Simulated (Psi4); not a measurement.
# MP2/def2-SVPD (core potential) run of CH3In (SMILES C[In]), part 2 of 2

Psi4 1.11. The steps go on from the part before.

### Step 3. The doublet cation

run_ase.py

```python
import numpy as np
from ase.calculators.psi4 import Psi4
from ase import Atoms

a = Atoms(['C', 'In', 'H', 'H', 'H'], positions=[
    [-0.182770, 0.073150, -0.070580],
    [1.772750, -0.709460, 0.684610],
    [-0.972960, -0.040920, 0.680150],
    [-0.502560, -0.460530, -0.972760],
    [-0.114460, 1.137770, -0.321410],
])
calc = Psi4(atoms=a, method='mp2', basis='def2-SVPD', memory='2200MB', num_threads=1, charge=1, multiplicity=2, label='ch3in', reference='uhf')
calc.psi4.set_options({'puream': True, 'e_convergence': 1e-09, 'd_convergence': 1e-08, 'scf_type': 'pk', 'num_frozen_docc': 5, 'mp2_type': 'conv', 'maxiter': 100})
a.calc = calc

print(f'energy: {a.get_potential_energy():.6f} eV')
```

Started as:

```
python run_ase.py
```

ch3in.dat:

```text
=> Loading Basis Set <=

    Name: DEF2-SVPD
    Role: ORBITAL
    Keyword: BASIS

    !!!  WARNING: ECP capability is in beta. Please check occupations closely.  !!!

         ---------------------------------------------------------
                                   SCF
                              UHF Reference
                        1 Threads,   2098 MiB Core
         ---------------------------------------------------------

  ==> Geometry <==

    Molecular point group: c1
    Full point group: C1

    Geometry (in Angstrom), charge = 1, multiplicity = 2:

       Center              X                  Y                   Z               Mass
    ------------   -----------------  -----------------  -----------------  -----------------
         C           -1.721323533933     0.688883363509    -0.664747105090    12.000000000000
         IN           0.234196466067    -0.093726636491     0.090442894910   114.903878776000
         H           -2.511513533933     0.574813363509     0.085982894910     1.007825032230
         H           -2.041113533933     0.155203363509    -1.566927105090     1.007825032230
         H           -1.653013533933     1.753503363509    -0.915577105090     1.007825032230

  Running in c1 symmetry.

  Rotational constants: A =      5.34494  B =      0.22992  C =      0.22992 [cm^-1]
  Rotational constants: A = 160237.34837  B =   6892.79240  C =   6892.79134 [MHz]
  Nuclear repulsion =   51.184425989980873

  Charge       = 1
  Multiplicity = 2
  Electrons    = 29
  Nalpha       = 15
  Nbeta        = 14

  ==> Algorithm <==

  SCF Algorithm Type is PK.
  DIIS enabled.
  MOM disabled.
  Fractional occupation disabled.
  Guess Type is SAD.
  Energy threshold   = 1.00e-09
  Density threshold  = 1.00e-08
  Integral threshold = 1.00e-12

  ==> Primary Basis <==

  Basis Set: DEF2-SVPD
    Blend: DEF2-SVPD
    Number of shells: 32
    Number of basis functions: 76
    Number of Cartesian functions: 81
    Spherical Harmonics?: true
    Max angular momentum: 2

  Core potential: DEF2-SVPD
    Number of shells: 4
    Number of ECP primitives: 18
    Number of ECP core electrons: 28
    Max angular momentum: 3

  ==> Integral Setup <==

  Using in-core PK algorithm.
   Calculation information:
      Number of atoms:                   5
      Number of AO shells:              32
      Number of primitives:             57
      Number of atomic orbitals:        81
      Number of basis functions:        76

      Integral cutoff                 1.00e-12
      Number of threads:                 1

  Performing in-core PK
  Using 8564402 doubles for integral storage.
  We computed 139532 shell quartets total.
  Whereas there are 139656 unique shell quartets.

  ==> DiskJK: Disk-Based J/K Matrices <==

    J tasked:                  Yes
    K tasked:                  Yes
    wK tasked:                  No
    Memory [MiB]:             1573
    Schwarz Cutoff:          1E-12

  Minimum eigenvalue in the overlap matrix is 5.4991334837E-04.
  Reciprocal condition number of the overlap matrix is 7.4706700083E-05.
    Using symmetric orthogonalization.

  ==> Pre-Iterations <==

  SCF Guess: Superposition of Atomic Densities via on-the-fly atomic UHF (no occupation information).

   -------------------------
    Irrep   Nso     Nmo
   -------------------------
     A         76      76
   -------------------------
    Total      76      76
   -------------------------

  ==> Iterations <==

                        Total Energy        Delta E     RMS |[F,P]|

   @UHF iter SAD:  -227.52952980635911   -2.27530e+02   0.00000e+00
   @UHF iter   1:  -228.41283487032803   -8.83305e-01   5.50271e-03 ADIIS/DIIS
   @UHF iter   2:  -228.50881369111875   -9.59788e-02   2.96842e-03 ADIIS/DIIS
   @UHF iter   3:  -228.53837085531819   -2.95572e-02   6.38541e-04 ADIIS/DIIS
   @UHF iter   4:  -228.54382562727034   -5.45477e-03   3.70089e-04 ADIIS/DIIS
   @UHF iter   5:  -228.54611486347434   -2.28924e-03   2.12647e-04 ADIIS/DIIS
   @UHF iter   6:  -228.54751555971666   -1.40070e-03   1.00771e-04 ADIIS/DIIS
   @UHF iter   7:  -228.54786903167823   -3.53472e-04   2.83196e-05 DIIS
   @UHF iter   8:  -228.54789024913202   -2.12175e-05   8.34189e-06 DIIS
   @UHF iter   9:  -228.54789170158381   -1.45245e-06   2.69573e-06 DIIS
   @UHF iter  10:  -228.54789178958490   -8.80011e-08   8.95368e-07 DIIS
   @UHF iter  11:  -228.54789179867586   -9.09097e-09   3.49167e-07 DIIS
   @UHF iter  12:  -228.54789180079700   -2.12114e-09   1.31650e-07 DIIS
   @UHF iter  13:  -228.54789180099044   -1.93438e-10   4.07647e-08 DIIS
   @UHF iter  14:  -228.54789180102472   -3.42766e-11   8.86848e-09 DIIS
  Energy and wave function converged.

  ==> Post-Iterations <==

   @Spin Contamination Metric:   5.484905249E-02
   @S^2 Expected:                7.500000000E-01
   @S^2 Observed:                8.048490525E-01
   @S   Expected:                5.000000000E-01
   @S   Observed:                5.000000000E-01

    Orbital Energies [Eh]
    ---------------------

    Alpha Occupied:

       1A    -11.456064     2A     -5.628075     3A     -3.881879
       4A     -3.881879     5A     -3.879301     6A     -1.274281
       7A     -1.267647     8A     -1.267647     9A     -1.263391
      10A     -1.263391    11A     -1.139142    12A     -0.761471
      13A     -0.761470    14A     -0.722225    15A     -0.560646

    Alpha Virtual:

      16A     -0.168090    17A     -0.168090    18A     -0.088273
      19A     -0.071542    20A     -0.030627    21A     -0.030627
      22A     -0.014005    23A     -0.014004    24A     -0.004362
      25A      0.050158    26A      0.050164    27A      0.056939
      28A      0.101783    29A      0.120891    30A      0.120891
      31A      0.138580    32A      0.138584    33A      0.166795
      34A      0.224510    35A      0.224511    36A      0.246673
      37A      0.280055    38A      0.280062    39A      0.286913
      40A      0.309668    41A      0.350817    42A      0.350866
      43A      0.354347    44A      0.366025    45A      0.366031
      46A      0.391532    47A      0.438556    48A      0.438567
      49A      0.549010    50A      0.568722    51A      0.568727
      52A      0.863651    53A      0.863659    54A      0.907312
      55A      1.006418    56A      1.006451    57A      1.013305
      58A      1.113750    59A      1.584205    60A      1.584207
      61A      1.746772    62A      1.874885    63A      1.909030
      64A      1.909034    65A      2.081313    66A      2.081318
      67A      2.373825    68A      2.600479    69A      2.600481
      70A      2.876983    71A      3.195062    72A      3.195072
      73A     16.449357    74A     16.449358    75A     17.236934
      76A     61.445030

    Beta Occupied:

       1A    -11.438775     2A     -5.625027     3A     -3.881043
       4A     -3.881043     5A     -3.874172     6A     -1.266505
       7A     -1.266505     8A     -1.261616     9A     -1.260501
      10A     -1.260501    11A     -1.088956    12A     -0.748862
      13A     -0.748861    14A     -0.628123

    Beta Virtual:

      15A     -0.208029    16A     -0.154358    17A     -0.154358
      18A     -0.076289    19A     -0.047193    20A     -0.029464
      21A     -0.029464    22A     -0.011122    23A     -0.011122
      24A     -0.001418    25A      0.053800    26A      0.053807
      27A      0.084464    28A      0.113536    29A      0.122268
      30A      0.122269    31A      0.147401    32A      0.147407
      33A      0.203346    34A      0.231062    35A      0.231063
      36A      0.250919    37A      0.281239    38A      0.281244
      39A      0.286283    40A      0.320130    41A      0.360044
      42A      0.360087    43A      0.375857    44A      0.379407
      45A      0.379418    46A      0.408527    47A      0.447415
      48A      0.447427    49A      0.566224    50A      0.577300
      51A      0.577304    52A      0.868813    53A      0.868820
      54A      0.932132    55A      1.015573    56A      1.015605
      57A      1.053401    58A      1.123228    59A      1.601507
      60A      1.601508    61A      1.745742    62A      1.905241
      63A      1.912225    64A      1.912229    65A      2.101445
      66A      2.101450    67A      2.395438    68A      2.616160
      69A      2.616162    70A      2.885741    71A      3.207811
      72A      3.207820    73A     16.451192    74A     16.451193
      75A     17.244026    76A     61.445684

    Final Occupation by Irrep:
              A
    DOCC [    14 ]
    SOCC [     1 ]
    NA   [    15 ]
    NB   [    14 ]

  @UHF Final Energy:  -228.54789180102472

   => Energetics <=

    Nuclear Repulsion Energy =             51.1844259899808733
    One-Electron Energy =                -482.2256347396337333
    Two-Electron Energy =                 202.4933169486281486
    Total Energy =                       -228.5478918010247185

  UHF NO Occupations:
  HONO-2 :   13  A 1.9993440
  HONO-1 :   14  A 1.9740197
  HONO-0 :   15  A 1.0000000
  LUNO+0 :   16  A 0.0259803
  LUNO+1 :   17  A 0.0006560
  LUNO+2 :   18  A 0.0003648
  LUNO+3 :   19  A 0.0003648

Computation Completed

Properties will be evaluated at   0.000000,   0.000000,   0.000000 [a0]

Properties computed using the SCF density matrix

 Multipole Moments:

 ------------------------------------------------------------------------------------
     Multipole            Electronic (a.u.)      Nuclear  (a.u.)        Total (a.u.)
 ------------------------------------------------------------------------------------

 L = 1.  Multiply by 2.5417464519 to convert [e a0] to [Debye]
 Dipole X            :         21.5985984          -21.9500307           -0.3514323
 Dipole Y            :         -8.6438641            8.7845070            0.1406429
 Dipole Z            :          8.3410325           -8.4767504           -0.1357179
 Magnitude           :                                                    0.4021249

 ------------------------------------------------------------------------------------

	total time  =          5 seconds =       0.08 minutes
 MINTS: Wrapper to libmints.

   Calculation information:
      Number of threads:                 1
      Number of atoms:                   5
      Number of AO shells:              32
      Number of SO shells:              32
      Number of primitives:             57
      Number of atomic orbitals:        81
      Number of basis functions:        76

      Number of irreps:                  1
      Integral cutoff                 1.00e-12
      Number of functions per irrep: [  76 ]

 OEINTS: Overlap, kinetic, potential, dipole, and quadrupole integrals
         stored in file 35.

      Computing two-electron integrals...done
      Computed 4129609 non-zero two-electron integrals.
        Stored in file 33.

  Module OCC Options:
  ----------------------------------------------------------------------------
  ACTIVE                        => (empty)
  BASIS_RELATIVISTIC            => (empty)
  BENCH                         => (empty)
  CACHELEVEL                    => (empty)
  CCL_ENERGY                    => (empty)
  CC_MAXITER                    => (empty)
  CC_TYPE                       => (empty)
  CEPA_OS_SCALE                 => (empty)
  CEPA_SOS_SCALE                => (empty)
  CEPA_SS_SCALE                 => (empty)
  CEPA_TYPE                     => (empty)
  CI_TYPE                       => (empty)
  CUBEPROP_BASIS_FUNCTIONS      => (empty)
  CUBEPROP_FILEPATH             => (empty)
  CUBEPROP_ISOCONTOUR_THRESHOLD => (empty)
  CUBEPROP_ORBITALS             => (empty)
  CUBEPROP_TASKS                => (empty)
  CUBIC_BASIS_TOLERANCE         => (empty)
  CUBIC_BLOCK_MAX_POINTS        => (empty)
  CUBIC_GRID_OVERAGE            => (empty)
  CUBIC_GRID_SPACING            => (empty)
  CUTOFF                        => (empty)
  DDX                           => (empty)
  DEBUG                         => (empty)
  DERTYPE                       => (empty)
  DF_BASIS_CC                   => (empty)
  DIE_IF_NOT_CONVERGED          => (empty)
  DIIS_MAX_VECS                 => (empty)
  DIIS_MIN_VECS                 => (empty)
  DKH_ORDER                     => (empty)
  DOCC                          => (empty)
  DO_DIIS                       => (empty)
  DO_LEVEL_SHIFT                => (empty)
  DO_SCS                        => (empty)
  DO_SOS                        => (empty)
  E3_SCALE                      => (empty)
  EA_POLES                      => (empty)
  EKT_EA                        => (empty)
  EKT_IP                        => (empty)
  EP_EA_POLES                   => (empty)
  EP_IP_POLES                   => (empty)
  EP_MAXITER                    => (empty)
  EXTERNAL_POTENTIAL_SYMMETRY   => (empty)
  E_CONVERGENCE                 => 1e-09           !
  FREEZE_CORE                   => (empty)
  FREEZE_CORE_POLICY            => (empty)
  FROZEN_DOCC                   => (empty)
  FROZEN_UOCC                   => (empty)
  INTEGRAL_PACKAGE              => (empty)
  IP_POLES                      => (empty)
  LEVEL_SHIFT                   => (empty)
  LITERAL_CFOUR                 => (empty)
  LS_THC_BASIS_TOLERANCE        => (empty)
  LS_THC_DF                     => (empty)
  LS_THC_PRUNING_SCHEME         => (empty)
  LS_THC_RADIAL_POINTS          => (empty)
  LS_THC_SPHERICAL_POINTS       => (empty)
  LS_THC_S_EPSILON              => (empty)
  LS_THC_WEIGHTS_TOLERANCE      => (empty)
  MAT_NUM_COLUMN_PRINT          => (empty)
  MAX_MOGRAD_CONVERGENCE        => (empty)
  MAX_RADIAL_MOMENT             => (empty)
  MBIS_D_CONVERGENCE            => (empty)
  MBIS_MAXITER                  => (empty)
  MBIS_PRUNING_SCHEME           => (empty)
  MBIS_RADIAL_POINTS            => (empty)
  MBIS_SPHERICAL_POINTS         => (empty)
  MOGRAD_DAMPING                => (empty)
  MOLDEN_WITH_VIRTUAL           => (empty)
  MO_MAXITER                    => (empty)
  MO_READ                       => (empty)
  MO_STEP_MAX                   => (empty)
  MO_WRITE                      => (empty)
  MP2_OS_SCALE                  => (empty)
  MP2_SOS_SCALE                 => (empty)
  MP2_SOS_SCALE2                => (empty)
  MP2_SS_SCALE                  => (empty)
  MP2_TYPE                      => CONV            !
  MP_TYPE                       => (empty)
  NAT_ORBS                      => (empty)
  NUM_FROZEN_DOCC               => 5               !
  NUM_FROZEN_UOCC               => (empty)
  NUM_GPUS                      => (empty)
  OCC_ORBS_PRINT                => (empty)
  OEPROP                        => (empty)
  OPT_METHOD                    => (empty)
  ORBITAL_OPTIMIZER_PACKAGE     => (empty)
  ORB_OPT                       => FALSE           !
  ORB_RESP_SOLVER               => (empty)
  ORTH_TYPE                     => (empty)
  OS_SCALE                      => (empty)
  PARENT_SYMMETRY               => (empty)
  PCG_BETA_TYPE                 => (empty)
  PCG_CONVERGENCE               => (empty)
  PCG_MAXITER                   => (empty)
  PCM                           => (empty)
  PE                            => (empty)
  PRINT                         => (empty)
  PRINT_NOONS                   => (empty)
  PROPERTIES                    => (empty)
  PROPERTIES_ORIGIN             => (empty)
  PUREAM                        => TRUE            !
  QC_MODULE                     => (empty)
  RAS1                          => (empty)
  RAS2                          => (empty)
  RAS3                          => (empty)
  RAS4                          => (empty)
  RELATIVISTIC                  => (empty)
  RELAXED                       => (empty)
  REMP_A                        => (empty)
  RESTRICTED_DOCC               => (empty)
  RESTRICTED_UOCC               => (empty)
  RMS_MOGRAD_CONVERGENCE        => (empty)
  R_CONVERGENCE                 => (empty)
  SCF_TYPE                      => PK              !
  SCREENING                     => (empty)
  SCS_TYPE                      => (empty)
  SOCC                          => (empty)
  SOS_TYPE                      => (empty)
  SPIN_SCALE_TYPE               => NONE            !
  SS_SCALE                      => (empty)
  SYMMETRIZE                    => (empty)
  TPDM_ABCD_TYPE                => (empty)
  WFN                           => (empty)
  WFN_TYPE                      => OMP2            !
  WRITER_FILE_LABEL             => (empty)
  ZORA_BASIS_TOLERANCE          => (empty)
  ZORA_NR_DEBUG                 => (empty)
  ZORA_PRUNING_SCHEME           => (empty)
  ZORA_RADIAL_POINTS            => (empty)
  ZORA_SPHERICAL_POINTS         => (empty)

 ==============================================================================
 ==============================================================================
 ==============================================================================

                             MP2

 ==============================================================================
 ==============================================================================
 ==============================================================================

	MO spaces per irreps...

	IRREP   FC   AOCC  BOCC  AVIR    BVIR  FV
	==========================================
	   A     5    10     9    61     62     0
	==========================================

	Computing MP2 energy using SCF MOs (Canonical MP2)...
	==============================================================================
	Nuclear Repulsion Energy (a.u.)    :    51.18442598998087
	SCF Energy (a.u.)                  :  -228.54789180102472
	REF Energy (a.u.)                  :  -228.54789180102472
	Alpha-Alpha Contribution (a.u.)    :    -0.02495145785634
	Alpha-Beta Contribution (a.u.)     :    -0.15399134527573
	Beta-Beta Contribution (a.u.)      :    -0.01789857812237
	Scaled_SS Correlation Energy (a.u.):    -0.01428334532623
	Scaled_OS Correlation Energy (a.u.):    -0.18478961433088
	SCS-MP2 Total Energy (a.u.)        :  -228.74696476068183
	SOS-MP2 Total Energy (a.u.)        :  -228.74808054988318
	SCSN-MP2 Total Energy (a.u.)       :  -228.62330786434723
	SCS-MP2-VDW Total Energy (a.u.)    :  -228.76642574096701
	SOS-PI-MP2 Total Energy (a.u.)     :  -228.76347968441075
	MP2 Correlation Energy (a.u.)      :    -0.19684138125444
	MP2 Total Energy (a.u.)            :  -228.74473318227916
	==============================================================================

	total time  =          5 seconds =       0.08 minutes
```

The script printed:

```text
energy: -6224.461236 eV
```

It took 19 s on 1 thread of Intel Xeon at 2.50GHz (Skylake/Cascade Lake), shared host; peak memory 0.34 GiB.

### Step 4. Summary of results

This closing draws on all 2 parts.

At MP2/def2-SVPD (core potential), 5 core orbitals frozen:

| quantity | value |
| --- | --- |
| singlet CH3In: total energy | -229.01538 Eh |
| singlet CH3In: HOMO energy (Hartree–Fock orbitals) | -7.32 eV |
| singlet CH3In: LUMO energy (Hartree–Fock orbitals) | 0.91 eV |
| singlet CH3In: HOMO–LUMO gap (Hartree–Fock orbitals) | 8.23 eV |
| singlet CH3In: correlation energy (5 core orbitals frozen) | -230.8 mEh |
| doublet cation: total energy | -228.74473 Eh |
| doublet cation: HOMO energy (Hartree–Fock orbitals) (highest over α and β) | -15.26 eV |
| doublet cation: LUMO energy (Hartree–Fock orbitals) (lowest over α and β) | -5.66 eV |
| doublet cation: correlation energy (5 core orbitals frozen) | -196.8 mEh |
| doublet cation: ⟨S²⟩ of the reference determinant | 0.805 |
| vertical ionisation energy (to the doublet cation) | 7.365 eV |

**Reading.** Removing an electron at fixed nuclei costs 7.36 eV (170 kcal/mol).
